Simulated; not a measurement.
# ZrSi3N3: from a guess to a relaxed structure

Aim: relax a trial structure of ZrSi3N3 and see where it ends.

Program: an electronic-structure code. Level of theory: DFT PBE, scalar-relativistic, plane waves, PAW. These are calculated values, not measurements.

1 further run of the same task is left out (it didn't finish).

### 1 The system as given

It takes space group P4mm (No. 99, tetragonal). The conventional cell has a = 3.497 Å, b = 3.497 Å, c = 6.245 Å, α = 90.00°, β = 90.00°, γ = 90.00°. Around Zr (site symmetry 4mm) lie 5 Si at 1.68 to 1.81 Å and 4 N at 1.84 Å. Si (site symmetry 2mm) is surrounded by 1 N at 1.04 Å. Si (site symmetry 4mm) is surrounded by 1 Zr at 1.68 Å. N (site symmetry 2mm) has 1 Si at 1.04 Å as nearest neighbours. Around N (site symmetry 4mm) lie 1 Si at 2.05 Å.

Coordinates:

```xyz
7
Lattice="3.4969 0.0000 0.0000 0.0000 3.4969 0.0000 0.0000 0.0000 6.2450" Properties=species:S:1:pos:R:3 pbc="T T T"
Zr    0.0000    0.0000    0.1311
Si    1.7485    0.0000    5.8970
Si    0.0000    1.7485    5.8970
Si    0.0000    0.0000    4.6973
N     1.7485    0.0000    0.6934
N     0.0000    1.7485    0.6934
N     0.0000    0.0000    2.6455
```

The cell is invented: random cell by space group and Wyckoff sites (P4mm, No. 99). The dimensions are guesses.

### 2 A first look at the guess

File input.yaml:

```yaml
crystal:
  lattice:
    - [3.49693925, 0.0, 0.0]
    - [0.0, 3.49693925, 0.0]
    - [0.0, 0.0, 6.24501138]
  atoms:
    - { symbol: Zr, position: [0.0, 0.0, 0.02099361] }
    - { symbol: Si, position: [0.5, 0.0, 0.94427713] }
    - { symbol: Si, position: [0.0, 0.5, 0.94427713] }
    - { symbol: Si, position: [0.0, 0.0, 0.75216947] }
    - { symbol: "N", position: [0.5, 0.0, 0.11103868] }
    - { symbol: "N", position: [0.0, 0.5, 0.11103868] }
    - { symbol: "N", position: [0.0, 0.0, 0.42361327] }
basis:
  ecutwfc: 420
kpoints:
  mp_grid: { grid: [6, 6, 4] }
hamiltonian:
  xc: pbe
scf:
  occupations: { method: gaussian, width: 0.1 }
  lower_state_search: "off"
output:
  forces: true
  stress: true
  eigenvalues: true
```

On the command line:

```
$ dft run input.yaml --threads 1 --pin off --max-ram 2560MiB --backend cpu --events-out ev --progress --plain --runs-dir out
```

The program printed, cut to the lines that bear on the results:

```text
[...]
SCF converged after 12 iterations
Free energy (F): -7153.436019 eV
[...]
E sigma→0 (E₀):  -7153.426149 eV
Entropy (-TS):   -0.019740 eV (-2.820 meV/atom)
Fermi energy:    10.664618 eV
[...]
--- Forces (eV/Å), atoms counted from 1 ---
  atom   1  Zr     0.00000000     0.00000000    46.04095916
  atom   2  Si     0.00000000     0.00000000  -120.35753946
  atom   3  Si    -0.00000000     0.00000000  -120.35753946
  atom   4  Si    -0.00000000     0.00000000   -40.34322460
  atom   5  N      0.00000000     0.00000000   115.24935276
  atom   6  N      0.00000000     0.00000000   115.24935276
  atom   7  N      0.00000000     0.00000000     4.51915949
[...]
--- Stress (GPa, compression-positive) ---
      224.097797       0.000000       0.000000
        0.000000     224.097797       0.000000
        0.000000       0.000000     623.607130
  P = ⅓ Tr σ = 357.2676 GPa (3572.676 kbar)
--- Band table (eV; the first three rows and the last of 30) ---
  k-point 0: bands = ["-39.3561", "-19.1327", "-19.1327", "-18.4706", "-7.7303", "-7.6795", "-2.2023", "0.5444", "2.6614", "2.6614", "4.4528", "4.4528", "5.0106", "6.6433", "7.0977", "7.5762", "9.2570", "9.2570", "10.4891", "11.0029", "11.0029", "11.1894", "14.3487", "15.2587", "17.1518", [...]
[...]
```

Wall time 11 s (1 thread of Arm Neoverse V1, shared host); peak memory 0.32 GiB.

The probe gives pressure 357.3 GPa, largest force 120.36 eV/Å, gap on this mesh none (metal). A guess like this is first relaxed loosely on the coarse mesh.

(Part 1 of 3 ends here.)
